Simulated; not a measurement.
**InSb3Os4: one candidate structure**

Aim: relax InSb3Os4 from this start, VCu3S4 type (P-43m, No. 215), and see where it ends.

Program: an electronic-structure code. Level of theory: DFT PBE, scalar-relativistic, plane waves, PAW. These are calculated values, not measurements.

## 1. The structure to begin with

Symmetry: P-43m, No. 215, cubic system. The conventional cell has a = 5.699 Å, b = 5.699 Å, c = 5.699 Å, α = 90.00°, β = 90.00°, γ = 90.00°. Around In (site symmetry -43m) lie 4 Os at 2.32 Å. Sb (site symmetry -42m) is surrounded by 4 Os at 2.42 Å. Os (site symmetry 3m) is surrounded by 1 In at 2.32 Å and 3 Sb at 2.42 Å.

As a file:

```
CELL_PARAMETERS angstrom
5.69925 0.00000 0.00000
0.00000 5.69925 0.00000
0.00000 0.00000 5.69925
ATOMIC_POSITIONS crystal
In 0.00000 0.00000 0.00000
Sb 0.50000 0.00000 0.00000
Sb 0.00000 0.50000 0.00000
Sb 0.00000 0.00000 0.50000
Os 0.23500 0.23500 0.23500
Os 0.23500 0.76500 0.76500
Os 0.76500 0.76500 0.23500
Os 0.76500 0.23500 0.76500
```

## 2. Probe: one point at the start

Input file input.yaml:

```yaml
crystal:
  lattice:
    - [5.699250948, 0.0, 0.0]
    - [0.0, 5.699250948, 0.0]
    - [0.0, 0.0, 5.699250948]
  atoms:
    - { symbol: In, position: [0.0, 0.0, 0.0] }
    - { symbol: Sb, position: [0.5, 0.0, 0.0] }
    - { symbol: Sb, position: [0.0, 0.5, 0.0] }
    - { symbol: Sb, position: [0.0, 0.0, 0.5] }
    - { symbol: Os, position: [0.235, 0.235, 0.235] }
    - { symbol: Os, position: [0.235, 0.765, 0.765] }
    - { symbol: Os, position: [0.765, 0.765, 0.235] }
    - { symbol: Os, position: [0.765, 0.235, 0.765] }
basis:
  ecutwfc: 420
kpoints:
  mp_grid: { grid: [4, 4, 4] }
hamiltonian:
  xc: pbe
scf:
  occupations: { method: gaussian, width: 0.1 }
  lower_state_search: "off"
output:
  forces: true
  stress: true
  eigenvalues: true
```

Command:

```
$ dft run input.yaml --threads 1 --pin off --max-ram 2560MiB --backend cpu --events-out ev --progress --plain --runs-dir out
```

Log (excerpt; [...] marks lines left out):

```text
[...]
SCF converged after 9 iterations
Free energy (F): -70571.119145 eV
[...]
E sigma→0 (E₀):  -70571.084980 eV
Entropy (-TS):   -0.068329 eV (-8.541 meV/atom)
Fermi energy:    12.882113 eV
[...]
--- Forces (eV/Å), atoms counted from 1 ---
  atom   1  In    -0.00000000     0.00000000     0.00000000
  atom   2  Sb    -0.00000000     0.00000000     0.00000000
  atom   3  Sb    -0.00000000     0.00000000     0.00000000
  atom   4  Sb    -0.00000000     0.00000000     0.00000000
  atom   5  Os     5.46320729     5.46320729     5.46320729
  atom   6  Os     5.46320729    -5.46320729    -5.46320729
  atom   7  Os    -5.46320729    -5.46320729     5.46320729
  atom   8  Os    -5.46320729     5.46320729    -5.46320729
[...]
--- Stress (GPa, compression-positive) ---
       40.515061       0.000000       0.000000
       -0.000000      40.515061      -0.000000
        0.000000      -0.000000      40.515061
  P = ⅓ Tr σ = 40.5151 GPa (405.151 kbar)
--- Band table (eV; the first three rows and the last of 10) ---
[...]
```

Run time: 13 s. Hardware: 1 thread of Arm Neoverse V1, shared host; peak memory 0.44 GiB.

The probe gives pressure 40.5 GPa, largest force 9.46 eV/Å, gap on this mesh none (metal). With stress or forces this large, a rough relaxation on a coarse mesh goes ahead of the careful one.

[end of part 1 of 3]
